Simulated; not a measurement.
# ScBi3: a trial structure relaxed

Aim: relax ScBi3 from this start, A15 type (Pm-3n, No. 223), and see where it ends.

Program: an electronic-structure code. Level of theory: DFT PBE, scalar-relativistic, plane waves, PAW. These are calculated values, not measurements.

## 1. The starting structure

It takes space group Pm-3n (No. 223, cubic). The conventional cell has a = 6.183 Å, b = 6.183 Å, c = 6.183 Å, α = 90.00°, β = 90.00°, γ = 90.00°. Sc (site symmetry m-3) is surrounded by 12 Bi at 3.46 Å. Bi (site symmetry -4m2) is surrounded by 2 Bi at 3.09 Å and 4 Sc at 3.46 Å.

Coordinates:

```cif
data_structure
_symmetry_space_group_name_H-M 'P 1'
_symmetry_Int_Tables_number 1
_cell_length_a 6.1834
_cell_length_b 6.1834
_cell_length_c 6.1834
_cell_angle_alpha 90.000
_cell_angle_beta 90.000
_cell_angle_gamma 90.000
_cell_volume 236.41
loop_
_atom_site_label
_atom_site_type_symbol
_atom_site_fract_x
_atom_site_fract_y
_atom_site_fract_z
_atom_site_occupancy
Sc1 Sc 0.00000 0.00000 0.00000 1
Sc2 Sc 0.50000 0.50000 0.50000 1
Bi1 Bi 0.00000 0.50000 0.25000 1
Bi2 Bi 0.00000 0.50000 0.75000 1
Bi3 Bi 0.25000 0.00000 0.50000 1
Bi4 Bi 0.75000 0.00000 0.50000 1
Bi5 Bi 0.50000 0.75000 0.00000 1
Bi6 Bi 0.50000 0.25000 0.00000 1
```

## 2. Probe: one point at the start

The input, input.yaml:

```yaml
crystal:
  lattice:
    - [6.1833630977, 0.0, 0.0]
    - [0.0, 6.1833630977, 0.0]
    - [0.0, 0.0, 6.1833630977]
  atoms:
    - { symbol: Sc, position: [0.0, 0.0, 0.0] }
    - { symbol: Sc, position: [0.5, 0.5, 0.5] }
    - { symbol: Bi, position: [0.0, 0.5, 0.25] }
    - { symbol: Bi, position: [0.0, 0.5, 0.75] }
    - { symbol: Bi, position: [0.25, 0.0, 0.5] }
    - { symbol: Bi, position: [0.75, 0.0, 0.5] }
    - { symbol: Bi, position: [0.5, 0.75, 0.0] }
    - { symbol: Bi, position: [0.5, 0.25, 0.0] }
basis:
  ecutwfc: 420
kpoints:
  mp_grid: { grid: [4, 4, 4] }
hamiltonian:
  xc: pbe
scf:
  occupations: { method: gaussian, width: 0.1 }
  lower_state_search: "off"
output:
  forces: true
  stress: true
  eigenvalues: true
```

Launch:

```sh
> dft run input.yaml --threads 1 --pin off --max-ram 2560MiB --backend cpu --events-out ev --progress --plain --runs-dir out
```

The log of the run, shortened:

```text
Warning: RAYON_NUM_THREADS=1 ignored (pool sized by the plan → 1); use --threads N
[...]
Pseudopotentials: kind: paw
Pseudopotential: Sc, paw, valence charge 11, recommended cutoff 420 eV (normal), Sc.paw
Pseudopotential: Bi, paw, valence charge 15, recommended cutoff 420 eV (normal), Bi.paw
Functional definition: PBE
[...]
Crystal: 8 atoms, lattice volume = 236.415 Å³
Basis set: ecut = 420 eV, 4625 PW (Γ), exchange–correlation on 90×90×90 points (8 copies of the dense FFT grid, shifted against one another)
Bands: 68, of which v1, the nominal top of the filled ones, is band 56 counted from 1 (55 counted from 0)
Symmetry: 48 space group operations
Space group: Pm-3n (ITA 223), of the structure as read, at distance tolerance 6.2e-5 Å
k-points: 10 of 64
[...]
SCF iter   1: F=—  HF=-78651.509626 eV  |F-HF|=—  |Δ(HF+E_count)|=         —  Δρ=2.45e-3  dr2=2.00e-2  ethr=1.77e-3  ⟨swp⟩=6.1  Hψ=2840  notcnv=0
[...]
SCF iter   7: F=-78651.506783 eV  HF=-78651.506783 eV  |F-HF|=4.92e-9  |Δ(HF+E_count)|=   7.44e-9  Δρ=1.46e-6  dr2=9.25e-9  ethr=8.93e-11  ⟨swp⟩=4.0  Hψ=1989  notcnv=0
[...]
SCF converged after 7 iterations
Free energy (F): -78651.506783 eV
[...]
E sigma→0 (E₀):  -78651.474340 eV
Entropy (-TS):   -0.064886 eV (-8.111 meV/atom)
Fermi energy:    11.195043 eV
[...]
--- Forces (eV/Å), atoms counted from 1 ---
  atom   1  Sc     0.00000000     0.00000000     0.00000000
  atom   2  Sc     0.00000000    -0.00000000     0.00000000
  atom   3  Bi    -0.00000000     0.00000000    -0.00000000
  atom   4  Bi    -0.00000000     0.00000000    -0.00000000
  atom   5  Bi    -0.00000000    -0.00000000     0.00000000
  atom   6  Bi    -0.00000000     0.00000000     0.00000000
  atom   7  Bi     0.00000000     0.00000000     0.00000000
  atom   8  Bi    -0.00000000    -0.00000000     0.00000000
[...]
--- Stress (GPa, compression-positive) ---
       -0.359532      -0.000000       0.000000
        0.000000      -0.359532       0.000000
        0.000000       0.000000      -0.359532
  P = ⅓ Tr σ = -0.3595 GPa (-3.595 kbar)
--- Band table (eV; the first three rows and the last of 10) ---
[...]
```

It took 13 s on 1 thread of Arm Neoverse V1, shared host; peak memory 0.52 GiB.

The probe gives pressure -0.4 GPa, largest force 0.00 eV/Å, gap on this mesh none (metal). The gap decides the next run's mesh: 6×6×6 points.

## 3. Relaxing cell and atoms

input.yaml: that of step 2 with these lines changed.

```diff
@@ -17,3 +17,3 @@
 kpoints:
-  mp_grid: { grid: [4, 4, 4] }
+  mp_grid: { grid: [6, 6, 6] }
 hamiltonian:
@@ -22,3 +22,2 @@
   occupations: { method: gaussian, width: 0.1 }
-  lower_state_search: "off"
 output:
@@ -27 +26,10 @@
   eigenvalues: true
+  write_density: true
+  write_potential: true
+  elf: true
+  volumetric_format: npy
+relax:
+  adjacent_minimum: "off"
+  f_tol: 0.01
+  max_steps: 80
+  cell: { stress_tol: 0.05 }
```

Launch:

```sh
> dft run input.yaml --threads 1 --pin off --max-ram 2560MiB --backend cpu --events-out ev --progress --plain --runs-dir out
```

The log of the run, shortened:

```text
Warning: RAYON_NUM_THREADS=1 ignored (pool sized by the plan → 1); use --threads N
[...]
[... 4 set-up lines as earlier in the session ...]
[...]
Crystal: 8 atoms, lattice volume = 236.415 Å³
Basis set: ecut = 420 eV, 4625 PW (Γ), exchange–correlation on 90×90×90 points (8 copies of the dense FFT grid, shifted against one another)
Bands: 68, of which v1, the nominal top of the filled ones, is band 56 counted from 1 (55 counted from 0)
[... 2 set-up lines as earlier in the session ...]
k-points: 20 of 216
[...]
SCF iter   1: F=—  HF=-78651.723558 eV  |F-HF|=—  |Δ(HF+E_count)|=         —  Δρ=2.04e-3  dr2=1.45e-2  ethr=1.77e-3  ⟨swp⟩=6.2  Hψ=5692  notcnv=0
[...]
  cell:  # Å, volume = 234.0979 Å³
    - [6.163099113042148, -3.6913657267422018e-34, -1.925929944387236e-34]
    - [-4.975319023000359e-34, 6.163099113042148, 0.0]
    - [-1.925929944387236e-34, 1.6049416203226965e-35, 6.163099113042148]
  atoms:
    - { symbol: Sc, position: [-2.73752622713314e-37, 4.8768522787075454e-36, 2.4130786742877262e-36] }
    - { symbol: Sc, position: [0.49999999999999994, 0.49999999999999994, 0.49999999999999994] }
    - { symbol: Bi, position: [2.040977887118148e-35, 0.49999999999999994, 0.24999999999999997] }
    - { symbol: Bi, position: [4.8362963346018706e-36, 0.49999999999999994, 0.7499999999999999] }
    - { symbol: Bi, position: [0.24999999999999997, -1.133842807334439e-34, 0.49999999999999994] }
    - { symbol: Bi, position: [0.7499999999999999, 3.196822294129917e-35, 0.49999999999999994] }
    - { symbol: Bi, position: [0.49999999999999994, 0.7499999999999999, 2.4130786742877265e-36] }
    - { symbol: Bi, position: [0.49999999999999994, 0.24999999999999997, 2.4130786742877265e-36] }
```

It took 1.9 min on 1 thread of Arm Neoverse V1, shared host; peak memory 0.6 GiB.

The steps of the relaxation:

| step | energy from step 1 (eV/cell) | largest force component (eV/Å) | pressure (GPa) | volume (Å³) |
| --- | --- | --- | --- | --- |
| 1 | 0.0000 | 0.0000 | -0.52 | 236.41 |
| 2 | -0.0036 | 0.0000 | 0.25 | 232.99 |
| 3 | -0.0043 | 0.0000 | 0.00 | 234.10 |
| 4 | -0.0038 | 0.0000 | 0.00 | 234.10 |

Step 1 is the start. Step 4 repeats the geometry before it on a plane-wave basis chosen anew for that cell, so its energy need not be comparable with the rows above.

|  | before | after | change |
| --- | --- | --- | --- |
| a (Å) | 6.183 | 6.163 | -0.3 % |
| b (Å) | 6.183 | 6.163 | -0.3 % |
| c (Å) | 6.183 | 6.163 | -0.3 % |
| volume (Å³/atom) | 29.55 | 29.26 | -1.0 % |
| shortest distance (Å) | 3.092 | 3.082 | -0.3 % |
| space group (0.01 Å) | Pm-3n | Pm-3n | same |

Forces and stress were held to the start's 48 operations: a distortion of lower symmetry was not tested.

Density in a lattice plane of the grid's cell (edges 6.16 and 6.16 Å, at 0.000 of the third edge), which holds Sc and Bi.

Ten even steps from '0' (0.07 e/Å³) to '9' (7.86 e/Å³):
```
873100000000000000000137
321000000000000000000012
000000000000000000000000
000000000000000000000000
000000000000000000000000
000000000000000000000000
000000100000000000100000
000023432000000023432000
000147874100000147874100
000258985200000258985200
000147874100000147874100
000023432000000023432000
000000100000000000100000
000000000000000000000000
000000000000000000000000
000000000000000000000000
000000000000000000000000
321000000000000000000012
873100000000000000000137
985100000000000000000158
```
Columns run along the first of these edges and rows up along the second, over one cell in 24 and 20 even steps from the bottom left corner. Atoms in the plane (fractional): Sc at (1.00, 0.00), Bi at (0.25, 0.50), Bi at (0.75, 0.50).

ELF in the same plane.

Ten even steps from ' ' (0.00) to '@' (0.75):
```
++##@@##::..--======================--..::##@@##
@@@@##--....::----------------------::....--##@@
++==::....::------::::::::::::::------::....::==
......::--==----::::..........::::----==--::....
----==++****++==--::..........::--==++****++==--
==++********++++++==::......::==++++++********++
==++++++++++**++++++==--::--==++++++**++++++++++
====++++++==--==++++++==--==++++++==--==++++++==
====++++--..  ..--++++======++++--..  ..--++++==
====++++::..--  ::++++======++++::  --..::++++==
====++++--..  ..--++++======++++--..  ..--++++==
====++++++==--==++++++==--==++++++==--==++++++==
==++++++++++**++++++==--::--==++++++**++++++++++
==++********++++++==::......::==++++++********++
----==++****++==--::..........::--==++****++==--
......::--==----::::..........::::----==--::....
++==::....::------::::::::::::::------::....::==
@@@@##--....::----------------------::....--##@@
++##@@##::..--======================--..::##@@##
  --@@%%::..--======================--..::%%@@--
```
Columns run along the first of these edges and rows up along the second, over one cell in 24 and 20 even steps from the bottom left corner. Atoms in the plane (fractional): Sc at (1.00, 0.00), Bi at (0.25, 0.50), Bi at (0.75, 0.50).

Both are smooth fields of the valence electrons: close to the nuclei they are not physical.

Outside the cores ELF peaks at 0.50 beside Bi, off the lines to its neighbours, 1.5 Å from Bi.

## 4. Reference for the rattle test

The input, input.yaml:

```yaml
crystal:
  lattice:
    - [6.163099113, 0.0, 0.0]
    - [0.0, 6.163099113, 0.0]
    - [0.0, 0.0, 6.163099113]
  atoms:
    - { symbol: Sc, position: [1.0, 0.0, 0.0] }
    - { symbol: Sc, position: [0.5, 0.5, 0.5] }
    - { symbol: Bi, position: [0.0, 0.5, 0.25] }
    - { symbol: Bi, position: [0.0, 0.5, 0.75] }
    - { symbol: Bi, position: [0.25, 0.0, 0.5] }
    - { symbol: Bi, position: [0.75, 0.0, 0.5] }
    - { symbol: Bi, position: [0.5, 0.75, 0.0] }
    - { symbol: Bi, position: [0.5, 0.25, 0.0] }
basis:
  ecutwfc: 420
kpoints:
  mp_grid: { grid: [4, 4, 4] }
hamiltonian:
  xc: pbe
scf:
  occupations: { method: gaussian, width: 0.1 }
output:
  forces: true
  stress: true
  eigenvalues: true
```

Launch:

```sh
> dft run input.yaml --threads 1 --pin off --max-ram 2560MiB --backend cpu --events-out ev --progress --plain --runs-dir out
```

The log of the run, shortened:

```text
Warning: RAYON_NUM_THREADS=1 ignored (pool sized by the plan → 1); use --threads N
[...]
[... 4 set-up lines as earlier in the session ...]
[...]
Crystal: 8 atoms, lattice volume = 234.098 Å³
Basis set: ecut = 420 eV, 4625 PW (Γ), exchange–correlation on 90×90×90 points (8 copies of the dense FFT grid, shifted against one another)
Bands: 68, of which v1, the nominal top of the filled ones, is band 56 counted from 1 (55 counted from 0)
[... 2 set-up lines as earlier in the session ...]
k-points: 10 of 64
[...]
SCF iter   1: F=—  HF=-78651.510888 eV  |F-HF|=—  |Δ(HF+E_count)|=         —  Δρ=2.36e-3  dr2=1.80e-2  ethr=1.77e-3  ⟨swp⟩=6.1  Hψ=2845  notcnv=0
[...]
SCF converged after 7 iterations
Free energy (F): -78651.508317 eV
[...]
E sigma→0 (E₀):  -78651.476987 eV
Entropy (-TS):   -0.062661 eV (-7.833 meV/atom)
Fermi energy:    11.346188 eV
[...]
--- Forces (eV/Å), atoms counted from 1 ---
  atom   1  Sc     0.00000000    -0.00000000    -0.00000000
  atom   2  Sc     0.00000000    -0.00000000    -0.00000000
  atom   3  Bi    -0.00000000     0.00000000    -0.00000000
  atom   4  Bi    -0.00000000     0.00000000     0.00000000
  atom   5  Bi     0.00000000    -0.00000000     0.00000000
  atom   6  Bi     0.00000000     0.00000000     0.00000000
  atom   7  Bi     0.00000000     0.00000000     0.00000000
  atom   8  Bi    -0.00000000    -0.00000000     0.00000000
[...]
--- Stress (GPa, compression-positive) ---
        0.146137       0.000000       0.000000
        0.000000       0.146137      -0.000000
        0.000000       0.000000       0.146137
  P = ⅓ Tr σ = 0.1461 GPa (1.461 kbar)
--- Band table (eV; the first three rows and the last of 10) ---
[...]
```

It took 12 s on 1 thread of Arm Neoverse V1, shared host; peak memory 0.52 GiB.

[end of part 1 of 2]
